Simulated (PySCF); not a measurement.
# C4H2NO2−: a tour of settings, part 2 of 2

PySCF 2.14.0. Atoms count from 0. Earlier steps stand in the parts before.

## Step 6: Indirect couplings: PBE0/STO-3G

What the job is given:

```
{"job": {"kind": "j", "xc": "PBE0", "basis": "STO-3G", "scf": {"damp": 0.1}}, "charge": -1, "multiplicity": 1}
N      2.665653    -0.048126    -0.384663
C      1.637718     0.642542    -0.089420
C      0.283517     0.296934    -0.250015
C     -0.864295    -0.054937    -0.431910
C     -2.333043    -0.420297    -0.572492
O     -2.802898    -0.952738     0.438350
O     -2.834597    -0.126043    -1.660155
H      2.428355    -0.959768    -0.781104
H      1.833151     1.628425     0.337360
```

Method: PBE0/STO-3G indirect spin-spin coupling, non-relativistic, gas phase.

The log of the run:

```text
damping 0.10 in the first 6 cycles
final grid: 88984 points
cycle   1  E = -353.2578197468  dE =  1.774e+00  |g| = 9.005e-01  |ddm| = 4.788e+00
cycle   2  E = -351.8486133069  dE =  1.409e+00  |g| = 1.860e+00  |ddm| = 4.028e+00
cycle   3  E = -342.4836650719  dE =  9.365e+00  |g| = 3.156e+00  |ddm| = 9.021e+00
cycle   4  E = -289.2053394785  dE =  5.328e+01  |g| = 5.494e+00  |ddm| = 1.895e+01
cycle   5  E = -310.8837208087  dE = -2.168e+01  |g| = 4.437e+00  |ddm| = 2.106e+01
cycle   6  E = -281.7742320604  dE =  2.911e+01  |g| = 3.542e+00  |ddm| = 2.364e+01
cycle   7  E = -309.5141266697  dE = -2.774e+01  |g| = 4.211e+00  |ddm| = 2.322e+01
cycle   8  E = -332.7501455006  dE = -2.324e+01  |g| = 3.769e+00  |ddm| = 7.753e+00
cycle   9  E = -343.4908884923  dE = -1.074e+01  |g| = 2.818e+00  |ddm| = 8.392e+00
cycle  10  E = -352.0419485213  dE = -8.551e+00  |g| = 1.778e+00  |ddm| = 8.037e+00
cycle  11  E = -350.1593692064  dE =  1.883e+00  |g| = 2.018e+00  |ddm| = 3.616e+00
cycle  12  E = -350.2141782919  dE = -5.481e-02  |g| = 1.956e+00  |ddm| = 4.003e-01
cycle  13  E = -350.2169921377  dE = -2.814e-03  |g| = 1.955e+00  |ddm| = 3.831e-03
cycle  14  E = -350.3698353006  dE = -1.528e-01  |g| = 1.946e+00  |ddm| = 2.245e-01
cycle  15  E = -316.2356756356  dE =  3.413e+01  |g| = 6.828e+00  |ddm| = 1.455e+01
cycle  16  E = -347.5900930268  dE = -3.135e+01  |g| = 3.001e+00  |ddm| = 1.267e+01
cycle  17  E = -352.4765223731  dE = -4.886e+00  |g| = 1.744e+00  |ddm| = 5.123e+00
cycle  18  E = -353.4360039873  dE = -9.595e-01  |g| = 5.395e-01  |ddm| = 2.786e+00
cycle  19  E = -353.4521337008  dE = -1.613e-02  |g| = 5.233e-01  |ddm| = 1.389e+00
cycle  20  E = -353.5318092341  dE = -7.968e-02  |g| = 1.377e-01  |ddm| = 6.243e-01
cycle  21  E = -353.5370960061  dE = -5.287e-03  |g| = 5.276e-02  |ddm| = 1.875e-01
cycle  22  E = -353.5377054968  dE = -6.095e-04  |g| = 2.206e-02  |ddm| = 6.426e-02
cycle  23  E = -353.5379126089  dE = -2.071e-04  |g| = 6.570e-03  |ddm| = 4.278e-02
cycle  24  E = -353.5379249914  dE = -1.238e-05  |g| = 2.761e-03  |ddm| = 1.301e-02
cycle  25  E = -353.5379274461  dE = -2.455e-06  |g| = 3.649e-04  |ddm| = 3.682e-03
cycle  26  E = -353.5379274918  dE = -4.571e-08  |g| = 1.320e-04  |ddm| = 6.718e-04
cycle  27  E = -353.5379274981  dE = -6.314e-09  |g| = 1.312e-05  |ddm| = 2.032e-04
cycle  28  E = -353.5379274982  dE = -6.662e-11  |g| = 2.266e-06  |ddm| = 2.341e-05
converged SCF energy = -353.5379274982

Indirect spin-spin couplings (Hz)
  i      j    bonds     total        FC       PSO       DSO        SD
  0 N    1 C    1     -0.426    -3.729     5.015    -0.084    -1.628
  0 N    2 C    2      2.584     1.868     0.345     0.021     0.349
  0 N    3 C    3     -2.026    -1.078    -0.017     0.031    -0.961
  0 N    4 C    4      0.245     0.298     0.022     0.012    -0.087
  0 N    5 O    5     -0.293     0.120    -0.087    -0.008    -0.319
  0 N    6 O    5     -0.205     0.060    -0.107    -0.008    -0.150
  0 N    7 H    1     -7.823    -8.204     0.942    -0.421    -0.140
  0 N    8 H    2     -8.183    -9.818     1.368     0.200     0.066
  1 C    2 C    1     54.008    55.579    -2.465     0.275     0.618
  1 C    3 C    2     -3.070    -2.744     0.502    -0.109    -0.720
  1 C    4 C    3      0.608     0.593    -0.003    -0.030     0.047
  1 C    5 O    4      0.215     0.032     0.189     0.021    -0.026
  1 C    6 O    4      0.201    -0.004     0.181     0.022     0.003
  1 C    7 H    2    -11.289    -7.905    -2.468    -0.596    -0.320
  1 C    8 H    1    136.380   135.303    -0.262     1.082     0.258
  2 C    3 C    1     78.406    67.112     3.596     0.227     7.471
  2 C    4 C    2     -0.864    -0.631     0.015    -0.050    -0.198
  2 C    5 O    3     -2.217    -0.241    -1.538     0.034    -0.473
  2 C    6 O    3     -2.451    -0.216    -1.683     0.037    -0.589
  2 C    7 H    3      8.042     8.026    -0.081     0.096    -0.000
  2 C    8 H    2      1.756     2.173    -0.348    -0.199     0.130
  3 C    4 C    1     24.101    24.558    -0.936     0.355     0.124
  3 C    5 O    2     -5.108    -2.295    -2.347    -0.005    -0.461
  3 C    6 O    2     -4.988    -2.095    -2.267    -0.002    -0.625
  3 C    7 H    4     -1.637    -1.092    -0.380    -0.058    -0.107
  3 C    8 H    3      5.629     5.810     0.342    -0.393    -0.130
  4 C    5 O    1     27.581    23.004     5.448    -0.206    -0.666
  4 C    6 O    1     27.593    23.129     5.418    -0.206    -0.748
  4 C    7 H    5      0.346     0.407    -0.027     0.004    -0.038
  4 C    8 H    4     -0.711    -0.595     0.009    -0.135     0.010
  5 O    6 O    2     -6.599     0.318   -11.114    -0.033     4.230
  5 O    7 H    6      0.387     0.136     0.071     0.034     0.147
  6 O    7 H    6      0.297     0.066     0.086     0.033     0.111
  7 H    8 H    3     26.905    30.534    -0.092    -4.144     0.607
```

It took 7.8 s on 1 thread of Intel Xeon at 2.60GHz, shared host.

This basis has no tight s functions, so the Fermi-contact terms are rough.

This run: J(C1,H8) 136.4 Hz, J(C2,C3) 78.4 Hz, J(C1,C2) 54.0 Hz (means over like pairs).

## Step 7: Comparing the runs: NMR shifts

Shifts (ppm) of some atoms, chosen among heavy atoms and hydrogens apart, means over like atoms, with basis size and wall time:

```csv
run,C1,C4,C3,H7,H8,N0,O5,functions,time
PBE0/pcSseg-1,160.8,156.2,114.2,9.82,7.49,340.9,378.7,129,14 s
PBE0/6-31++G**,150.3,146.4,107.2,9.86,7.67,299.9,332.4,138,15 s
```

## Step 8: Side by side: spin-spin couplings

Couplings (Hz), each a mean over the pairs like the one named, with basis size and wall time:

```
        run  C1–H8  C2–C3  C1–C2  C3–C4  C4–O5  H7–H8  N0–H7  functions   time
 PBE0/3-21G  126.8  109.2   58.9   34.2   26.2   18.6  -31.6         67   11 s
PBE0/STO-3G  136.4   78.4   54.0   24.1   27.6   26.9   -7.8         37  7.8 s
```

## Step 9: Outcome

This closing draws on all 2 parts.

| quantity | value |
| --- | --- |
| 13C shifts against TMS (PBE0/pcSseg-1) | 160.8, 156.2, 114.2, 74.8 ppm |
| 1H shifts against TMS (PBE0/pcSseg-1) | 9.82, 7.49 ppm |
| 15N shifts against NH3 (PBE0/pcSseg-1) | 340.9 ppm |
| 17O shifts against H2O (PBE0/pcSseg-1, means over atoms taken as alike) | 378.7 ppm |
| lowest singlet (PBE0/def2-SVPD) | 4.12 eV (301 nm), f = 0.180 |
| lowest triplet | 3.17 eV |
| largest coupling of the table (PBE0/3-21G) | 1J(C,H) C1–H8, 126.8 Hz |
| range of the shift of O5 (with its like atoms) | 332.4 to 378.7 ppm |
| range of J(C1,H8), mean over like pairs | 126.8 to 136.4 Hz |
| property runs in this session | 5, of which 0 failed and 1 gave unsound results |

In words: Single values in the summary come from the first sound run of each kind (PBE0/pcSseg-1; PBE0/def2-SVPD; PBE0/3-21G), which need not be the best level. At PBE0/pcSseg-1: The largest span, 599 ppm, is at N0, where the paramagnetic term is -399 ppm. The first singlet state (HOMO→LUMO 0.96) lies at 4.12 eV and is bright. The lowest triplet lies 0.95 eV below the lowest singlet (triplets in Tamm-Dancoff, singlets in full TDDFT). The lowest singlet lies above −ε(HOMO); no detachment energy was computed, so the anion's states may not be bound. The basis of PBE0/3-21G has no polarisation functions, so its couplings are far from converged. In the run at PBE0/3-21G, the largest coupling of the table is C1–H8, 126.8 Hz, of which the Fermi-contact term gives 125.9 Hz. In ppm, O5 (with its like atoms) moves most: its shift spreads over 46.3 ppm, from 332.4 (PBE0/6-31++G**) to 378.7 (PBE0/pcSseg-1). The coupling C1–H8, as a mean over pairs of its kind, runs from 126.8 Hz (PBE0/3-21G) to 136.4 Hz (PBE0/STO-3G). Couplings from bases without tight functions are rough. At PBE0/STO-3G the HOMO lies above zero (+3.38 eV), mostly from the minimal basis; counter-ions and solvent are missing.

The anion's highest level is positive in at least one run, so there the basis alone may hold the extra electron.
